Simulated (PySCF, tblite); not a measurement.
# C₆H₁₄O₃Si: deprotonation, part 3 of 4

tblite 0.8.0 and PySCF 2.14.0. Atoms count from 0. The steps go on from the part before.

### 14 Geometry optimisation with GFN2-xTB


Job settings and geometry (Å):

```
{"job": {"kind": "relax", "xc": "GFN2-xTB", "basis": "xTB"}, "charge": -1, "multiplicity": 1}
C     -2.413300    -0.165400    -1.136700
C     -1.889700     0.665700     0.008300
C     -2.886800     0.848500     1.140000
O     -0.756600    -0.025400     0.591800
C      0.443400     0.220000     0.140000
O      0.673500     1.014000    -0.756000
C      1.525500    -0.606900     0.786700
C      1.481000    -2.012500     0.197300
O      2.781000    -0.057500     0.627100
Si     3.308400     0.963500    -0.521000
H     -3.286000     0.351400    -1.578200
H     -1.673400    -0.293800    -1.894200
H     -2.759500    -1.136700    -0.766100
H     -1.507000     1.622000    -0.345800
H     -3.760000     1.431400     0.752100
H     -2.472000     1.408700     1.985800
H     -3.246700    -0.101600     1.506000
H      1.306100    -0.678200     1.870900
H      1.662000    -1.955200    -0.867600
H      2.247300    -2.634800     0.660300
H      0.486600    -2.455600     0.368700
H      4.725100     0.838400    -0.164300
H      3.097700     0.505700    -1.866400
```

What it wrote:

```text
step      E/eV     max force
  0    -913.51222    3.639
  1    -913.84513    1.180
  2    -913.89411    0.809
  3    -913.92889    0.429
  4    -913.94006    0.337
  5    -913.95356    0.284
  6    -913.96104    0.254
  7    -913.96845    0.233
  8    -913.97376    0.242
  9    -913.97813    0.172
 10    -913.98218    0.202
 11    -913.98696    0.213
 12    -913.99426    0.262
 13    -914.00614    0.385
 14    -914.02624    0.444
 15    -914.07007    0.761
 16    -914.14189    1.605
 17    -914.07877    0.816
 18    -914.06320    0.562
 19    -914.09848    1.089
 20    -914.06351    0.518
 21    -913.99705    0.666
 22    -914.06519    0.558
 23    -914.10093    1.042
 24    -914.05521    0.568
 25    -913.97543    0.791
 26    -914.05667    0.548
 27    -914.11680    1.010
 28    -914.05546    0.549
 29    -913.97143    0.815
 30    -914.05676    0.537
 31    -914.13065    0.983
 32    -914.05574    0.542
 33    -913.96611    0.862
 34    -914.05678    0.533
 35    -914.14153    0.963
 36    -914.05586    0.539
 37    -913.96083    0.906
 38    -914.05658    0.535
 39    -914.14951    0.955
 40    -914.05574    0.542
 41    -913.95621    0.941
 42    -914.05619    0.542
 43    -914.15516    0.955
 44    -914.05541    0.549
 45    -913.95236    0.968
 46    -914.05566    0.551
 47    -914.15911    0.957
 48    -914.05494    0.558
 49    -913.94916    0.990
 50    -914.05506    0.561
 51    -914.16184    0.962
 52    -914.05438    0.568
 53    -913.94648    1.007
 54    -914.05441    0.571
 55    -914.16375    0.966
 56    -914.05377    0.577
 57    -913.94418    1.021
 58    -914.05373    0.581
 59    -914.16508    0.969
 60    -914.05313    0.586
 61    -913.94217    1.035
 62    -914.05305    0.591
 63    -914.16600    0.973
 64    -914.05248    0.597
 65    -913.94038    1.045
 66    -914.05236    0.601
 67    -914.16662    0.975
 68    -914.05182    0.606
 69    -913.93876    1.056
 70    -914.05168    0.610
 71    -914.16701    0.977
 72    -914.05116    0.615
 73    -913.93730    1.066
 74    -914.05101    0.619
 75    -914.16724    0.978
 76    -914.05051    0.625
 77    -913.93596    1.075
 78    -914.05034    0.628
 79    -914.16734    0.979
 80    -914.04987    0.633
 81    -913.93473    1.084
 82    -914.04969    0.637
 83    -914.16732    0.980
 84    -914.04923    0.641
 85    -913.93360    1.091
 86    -914.04904    0.645
 87    -914.16720    0.980
 88    -914.04861    0.649
 89    -913.93256    1.098
 90    -914.04841    0.652
 91    -914.16701    0.979
 92    -914.04799    0.657
 93    -913.93159    1.105
 94    -914.04780    0.660
 95    -914.16676    0.979
 96    -914.04740    0.664
 97    -913.93070    1.112
 98    -914.04719    0.667
 99    -914.16646    0.979
100    -914.04681    0.671
101    -913.92989    1.118
102    -914.04660    0.675
103    -914.16609    0.980
104    -914.04623    0.678
105    -913.92913    1.124
106    -914.04602    0.682
107    -914.16569    0.980
108    -914.04567    0.684
109    -913.92843    1.129
110    -914.04543    0.690
111    -914.16508    0.981
112    -914.04514    0.691
113    -913.92810    1.129
114    -914.04489    0.696
115    -914.16427    0.984
116    -914.04051    0.744
117    -913.92724    1.141
118    -914.05157    0.638
119    -914.14487    1.038
120    -914.14736    2.131
121    -914.09185    1.273
122    -914.03131    0.990
123    -914.11203    1.267
124    -914.23076    2.079
125    -914.11266    1.159
126    -914.04069    0.837
127    -914.12294    1.207
128    -914.04229    0.876
129    -913.94756    1.157
130    -914.04091    0.912
131    -914.11612    1.197
132    -914.22331    1.950
133    -914.11656    1.146
134    -914.05310    0.874
135    -914.12488    1.228
136    -914.22961    2.008
137    -914.12463    1.217
138    -914.06726    0.900
139    -914.12924    1.281
140    -914.19287    2.022
141    -914.13303    1.329
142    -914.07813    1.092
143    -914.12833    1.303
144    -914.12990    1.500
145    -914.12510    1.377
146    -914.14120    1.993
147    -914.15278    2.207
148    -914.14534    2.497
149    -914.19246    2.344
150    -914.22103    2.592
151    -914.31024    2.399
152    -914.57104    2.606
153    -914.90268    1.929
154    -915.04812    2.868
155    -915.34686    1.695
156    -915.48940    2.012
157    -915.54332    1.231
158    -915.60414    0.897
159    -915.68357    0.572
160    -915.72123    0.515
161    -915.74957    0.659
162    -915.77820    0.664
163    -915.79795    0.693
164    -915.81594    0.496
165    -915.83218    0.503
166    -915.84970    0.446
167    -915.86181    0.295
168    -915.87182    0.208
169    -915.87915    0.268
170    -915.88671    0.382
171    -915.89379    0.387
172    -915.90051    0.296
173    -915.90753    0.231
174    -915.91616    0.235
175    -915.92551    0.257
176    -915.93355    0.232
177    -915.93925    0.239
178    -915.94393    0.180
179    -915.94856    0.181
180    -915.95280    0.144
181    -915.95545    0.142
182    -915.95810    0.183
183    -915.96207    0.251
184    -915.96862    0.285
185    -915.97722    0.232
186    -915.98653    0.215
187    -915.99496    0.208
188    -916.00181    0.177
189    -916.00730    0.238
190    -916.01087    0.153
191    -916.01402    0.151
192    -916.01656    0.095
193    -916.01944    0.098
194    -916.02111    0.089
195    -916.02313    0.106
196    -916.02440    0.106
197    -916.02556    0.092
198    -916.02652    0.099
199    -916.02730    0.059
200    -916.02788    0.047
201    -916.02840    0.055
202    -916.02898    0.070
203    -916.02955    0.069
204    -916.03013    0.060
205    -916.03082    0.055
206    -916.03175    0.086
207    -916.03303    0.095
208    -916.03475    0.093
209    -916.03697    0.121
210    -916.03977    0.133
211    -916.04304    0.139
212    -916.04640    0.141
213    -916.04918    0.164
214    -916.05158    0.154
215    -916.05399    0.133
216    -916.05718    0.149
217    -916.05986    0.108
218    -916.06223    0.092
219    -916.06394    0.116
220    -916.06555    0.096
221    -916.06698    0.087
222    -916.06849    0.085
223    -916.06961    0.075
224    -916.07057    0.113
225    -916.07124    0.064
226    -916.07188    0.045
227    -916.07254    0.036
228    -916.07293    0.044
229    -916.07373    0.056
230    -916.07461    0.063
231    -916.07552    0.067
232    -916.07655    0.071
233    -916.07791    0.083
234    -916.07970    0.098
235    -916.08179    0.097
236    -916.08364    0.075
237    -916.08514    0.079
238    -916.08658    0.085
239    -916.08865    0.126
240    -916.09094    0.147
241    -916.09298    0.102
242    -916.09434    0.077
243    -916.09545    0.075
244    -916.09651    0.089
245    -916.09808    0.110
246    -916.09970    0.090
247    -916.10139    0.076
248    -916.10289    0.088
249    -916.10436    0.065
250    -916.10556    0.067
251    -916.10696    0.056
252    -916.10821    0.069
253    -916.10950    0.061
254    -916.11057    0.073
255    -916.11114    0.086
256    -916.11227    0.080
257    -916.11299    0.053
258    -916.11385    0.049
259    -916.11460    0.058
260    -916.11544    0.056
261    -916.11605    0.044
262    -916.11638    0.054
263    -916.11660    0.051
264    -916.11686    0.043
265    -916.11710    0.033
266    -916.11732    0.033
267    -916.11749    0.033
268    -916.11767    0.030
269    -916.11787    0.025
270    -916.11806    0.023
271    -916.11822    0.023
272    -916.11836    0.021
273    -916.11850    0.018
274    -916.11862    0.019
275    -916.11874    0.019
276    -916.11887    0.021
277    -916.11900    0.024
278    -916.11913    0.022
279    -916.11924    0.022
280    -916.11934    0.027
281    -916.11944    0.025
282    -916.11957    0.028
283    -916.11973    0.031
284    -916.11991    0.029
285    -916.12012    0.037
286    -916.12037    0.038
287    -916.12068    0.037
288    -916.12107    0.049
289    -916.12153    0.048
290    -916.12205    0.056
291    -916.12260    0.058
292    -916.12314    0.047
293    -916.12357    0.046
294    -916.12396    0.048
295    -916.12436    0.047
296    -916.12496    0.058
297    -916.12562    0.052
298    -916.12618    0.042
299    -916.12654    0.047
300    -916.12678    0.035
301    -916.12693    0.029
302    -916.12704    0.019
303    -916.12710    0.013
304    -916.12715    0.013
305    -916.12719    0.014
306    -916.12725    0.015
307    -916.12731    0.016
308    -916.12738    0.018
309    -916.12744    0.018
310    -916.12752    0.017
311    -916.12762    0.018
312    -916.12774    0.019
313    -916.12785    0.024
314    -916.12796    0.026
315    -916.12808    0.025
316    -916.12821    0.024
317    -916.12837    0.028
318    -916.12851    0.027
319    -916.12863    0.025
320    -916.12872    0.021
321    -916.12878    0.016
322    -916.12882    0.013
323    -916.12885    0.009
```

The steps of the relaxation: (not every step is listed) (the energy doesn't fall at every step)

| step | energy from step 0 (eV) | largest force (eV/Å) |
| --- | --- | --- |
| 0 | 0.0000 | 3.6388 |
| 1 | -0.3329 | 1.1801 |
| 2 | -0.3819 | 0.8092 |
| 3 | -0.4167 | 0.4294 |
| 4 | -0.4278 | 0.3369 |
| 5 | -0.4413 | 0.2842 |
| 6 | -0.4488 | 0.2538 |
| 7 | -0.4562 | 0.2334 |
| 8 | -0.4615 | 0.2423 |
| 39 | -0.6373 | 0.9549 |
| 70 | -0.5395 | 0.6098 |
| 101 | -0.4177 | 1.1177 |
| 132 | -0.7111 | 1.9499 |
| 163 | -2.2857 | 0.6932 |
| 194 | -2.5089 | 0.0890 |
| 225 | -2.5590 | 0.0643 |
| 256 | -2.6001 | 0.0797 |
| 287 | -2.6085 | 0.0371 |
| 318 | -2.6163 | 0.0272 |
| 319 | -2.6164 | 0.0253 |
| 320 | -2.6165 | 0.0209 |
| 321 | -2.6166 | 0.0163 |
| 322 | -2.6166 | 0.0134 |
| 323 | -2.6166 | 0.0089 |

Distances of close pairs at the start and the end, largest changes first:

| bond | before (Å) | after (Å) | change (Å) |
| --- | --- | --- | --- |
| O5–Si9 | 2.646 | 1.605 | -1.041 |
| C4–O5 | 1.219 | 1.495 | +0.276 |
| O3–C4 | 1.306 | 1.493 | +0.187 |
| C6–O8 | 1.380 | 1.440 | +0.060 |
| C1–O3 | 1.450 | 1.391 | -0.059 |
| Si9–H22 | 1.437 | 1.473 | +0.036 |
| C2–H14 | 1.119 | 1.089 | -0.030 |
| C0–C1 | 1.509 | 1.538 | +0.029 |

The end geometry stands in the next job.

### 15 Infrared spectrum with GFN2-xTB

Job settings and geometry (Å):

```
{"job": {"kind": "ir", "xc": "GFN2-xTB", "basis": "xTB"}, "charge": -1, "multiplicity": 1}
C     -2.659071    -0.258550    -0.738893
C     -1.682495     0.736538    -0.090451
C     -2.403973     1.619357     0.930928
O     -0.639573     0.085684     0.559996
C      0.282422    -0.582540    -0.405232
O      1.087180     0.535304    -0.987630
C      1.282735    -1.282619     0.517415
C      1.977739    -2.425324    -0.215609
O      2.293435    -0.366258     0.978465
Si     2.299322     0.929466    -0.011718
H     -3.396802     0.259236    -1.350841
H     -2.068285    -0.933466    -1.353757
H     -3.167807    -0.836986     0.030237
H     -1.274449     1.380245    -0.891782
H     -3.223841     2.159759     0.459054
H     -1.703115     2.331329     1.359959
H     -2.797232     0.998765     1.734122
H      0.766961    -1.669639     1.406753
H      2.429588    -2.029310    -1.122391
H      2.758457    -2.864326     0.407217
H      1.251105    -3.188583    -0.484767
H      2.131395     2.139137     0.804782
H      3.542790     1.008433    -0.797063
```

What it wrote:

```text
mode    cm-1     km/mol
  1      38.0      0.64
  2      40.6      2.86
  3     105.5      0.85
  4     117.8      6.23
  5     128.3      1.02
  6     183.7      0.11
  7     200.9      0.35
  8     218.6      0.62
  9     249.1      3.42
 10     274.9      2.62
 11     345.8      1.77
 12     400.3      9.19
 13     453.6      7.60
 14     459.0      5.79
 15     489.6      9.85
 16     514.0      1.77
 17     584.1     34.34
 18     595.5     26.23
 19     620.0    172.66
 20     715.5     56.56
 21     760.8    142.23
 22     818.3    209.45
 23     857.8    113.98
 24     865.3     16.01
 25     881.7    248.47
 26     905.5     79.88
 27     916.3      3.70
 28     930.5     73.66
 29     955.3    119.43
 30     971.7     14.29
 31     987.3     45.81
 32    1041.6     42.05
 33    1057.8    101.29
 34    1110.0     10.51
 35    1131.3     20.90
 36    1162.1     61.03
 37    1184.6     87.24
 38    1253.7     34.63
 39    1292.5     20.85
 40    1316.6     21.73
 41    1329.2     16.83
 42    1358.8     18.14
 43    1373.0      1.06
 44    1384.5      2.96
 45    1479.6      1.42
 46    1488.4      0.74
 47    1488.6      1.43
 48    1498.3      1.60
 49    1500.9      0.48
 50    1509.5      1.37
 51    2117.2    760.14
 52    2205.5    308.77
 53    2792.8     78.80
 54    2874.5    114.98
 55    2973.3    100.44
 56    2989.1     17.38
 57    2997.2    167.60
 58    3010.9      7.24
 59    3017.4     40.03
 60    3017.9    119.20
 61    3023.9     47.11
 62    3032.9      7.76
 63    3033.5     45.70
ZPE 470.329  H(298)-E 505.273  G(298)-E 372.374 kJ/mol  S 445.74 J/(mol K)
```

The strongest bands and the atoms that carry them (share of the mass-weighted mode):

| cm⁻¹ | km/mol | atoms |
| --- | --- | --- |
| 620 | 172.7 | H21 30 %, H22 27 %, O5 17 %, Si9 13 % |
| 761 | 142.2 | C4 58 % |
| 818 | 209.4 | O8 33 %, Si9 15 %, C6 13 % |
| 882 | 248.5 | C4 36 %, H21 10 % |
| 955 | 119.4 | O5 19 %, H14 18 % |
| 2117 | 760.1 | H22 66 %, H21 30 % |
| 2206 | 308.8 | H21 67 %, H22 31 % |
| 2997 | 167.6 | H14 71 %, H10 22 % |

### 16 Single point (C₆H₁₃O₃Si−, CC(C)O[C-]1O[SiH2]O[C@@H]1C): B3LYP-D3(BJ)/ma-def2-SVP

Geometry: GFN2-xTB.

The job, as its differences from that of step 15:

```diff
@@ -1,2 +1,2 @@
-{"job": {"kind": "ir", "xc": "GFN2-xTB", "basis": "xTB"}, "charge": -1, "multiplicity": 1}
+{"job": {"kind": "sp", "xc": "B3LYP", "basis": "ma-def2-SVP", "d3": "d3bj", "grid": 2}, "charge": -1, "multiplicity": 1}
 C     -2.659071    -0.258550    -0.738893
```

What it wrote:

```text
coarse grid: 19464 points
cycle   1  E = -750.8551549512  dE =  1.208e+00  |g| = 1.165e+00  |ddm| = 6.105e+00
cycle   2  E = -749.2459799432  dE =  1.609e+00  |g| = 2.614e+00  |ddm| = 6.932e+02
cycle   3  E = -751.0561118830  dE = -1.810e+00  |g| = 6.012e-01  |ddm| = 6.929e+02
cycle   4  E = -751.1497159953  dE = -9.360e-02  |g| = 1.015e-01  |ddm| = 3.391e+00
cycle   5  E = -751.1515785910  dE = -1.863e-03  |g| = 6.982e-02  |ddm| = 7.206e-01
cycle   6  E = -751.1525269377  dE = -9.483e-04  |g| = 1.877e-02  |ddm| = 1.577e-01
cycle   7  E = -751.1525908826  dE = -6.394e-05  |g| = 6.429e-03  |ddm| = 8.150e-02
cycle   8  E = -751.1526006763  dE = -9.794e-06  |g| = 1.656e-03  |ddm| = 7.563e-02
final grid: 182640 points
cycle   9  E = -751.2928039819  dE = -5.586e-05  |g| = 9.715e-03  |ddm| = 3.011e-01
cycle  10  E = -751.2927758511  dE =  2.813e-05  |g| = 1.540e-02  |ddm| = 8.806e-02
cycle  11  E = -751.2928242934  dE = -4.844e-05  |g| = 1.553e-03  |ddm| = 4.741e-02
cycle  12  E = -751.2928248255  dE = -5.321e-07  |g| = 2.556e-04  |ddm| = 5.655e-03
cycle  13  E = -751.2928248359  dE = -1.041e-08  |g| = 1.585e-04  |ddm| = 2.463e-03
cycle  14  E = -751.2928248407  dE = -4.814e-09  |g| = 4.129e-05  |ddm| = 4.116e-04
converged SCF energy = -751.2928248407
```

Wall time 29 s (1 thread of AMD EPYC 7R43, shared host); peak memory 0.81 GiB.

### 17 Single point (C₆H₁₃O₃Si−, CC(C)O[C-]1O[SiH2]O[C@@H]1C): B3LYP-D3(BJ)/ma-def2-SVP in benzonitrile

Geometry: GFN2-xTB.

The job, as its differences from that of step 16:

```diff
@@ -1,2 +1,2 @@
-{"job": {"kind": "sp", "xc": "B3LYP", "basis": "ma-def2-SVP", "d3": "d3bj", "grid": 2}, "charge": -1, "multiplicity": 1}
+{"job": {"kind": "sp", "xc": "B3LYP", "basis": "ma-def2-SVP", "d3": "d3bj", "grid": 2, "solvent": "benzonitrile"}, "charge": -1, "multiplicity": 1}
 C     -2.659071    -0.258550    -0.738893
```

What it wrote:

```text
final grid: 182640 points
cycle   1  E = -751.3747408029  dE = -3.677e-03  |g| = 6.278e-02  |ddm| = 3.986e+00
cycle   2  E = -751.3735041662  dE =  1.237e-03  |g| = 9.661e-02  |ddm| = 4.576e-01
cycle   3  E = -751.3759312872  dE = -2.427e-03  |g| = 7.643e-03  |ddm| = 3.765e-01
cycle   4  E = -751.3759421521  dE = -1.086e-05  |g| = 3.801e-03  |ddm| = 2.486e-02
cycle   5  E = -751.3759451102  dE = -2.958e-06  |g| = 9.342e-04  |ddm| = 1.032e-02
cycle   6  E = -751.3759453087  dE = -1.986e-07  |g| = 4.373e-04  |ddm| = 6.899e-03
cycle   7  E = -751.3759453590  dE = -5.026e-08  |g| = 6.989e-05  |ddm| = 1.371e-03
cycle   8  E = -751.3759453602  dE = -1.228e-09  |g| = 3.980e-05  |ddm| = 4.005e-04
converged SCF energy = -751.3759453602
```

Run time: 28 s. Hardware: 1 thread of AMD EPYC 7R43, shared host; peak memory 1.1 GiB.

(Continued in part 4 of 4.)
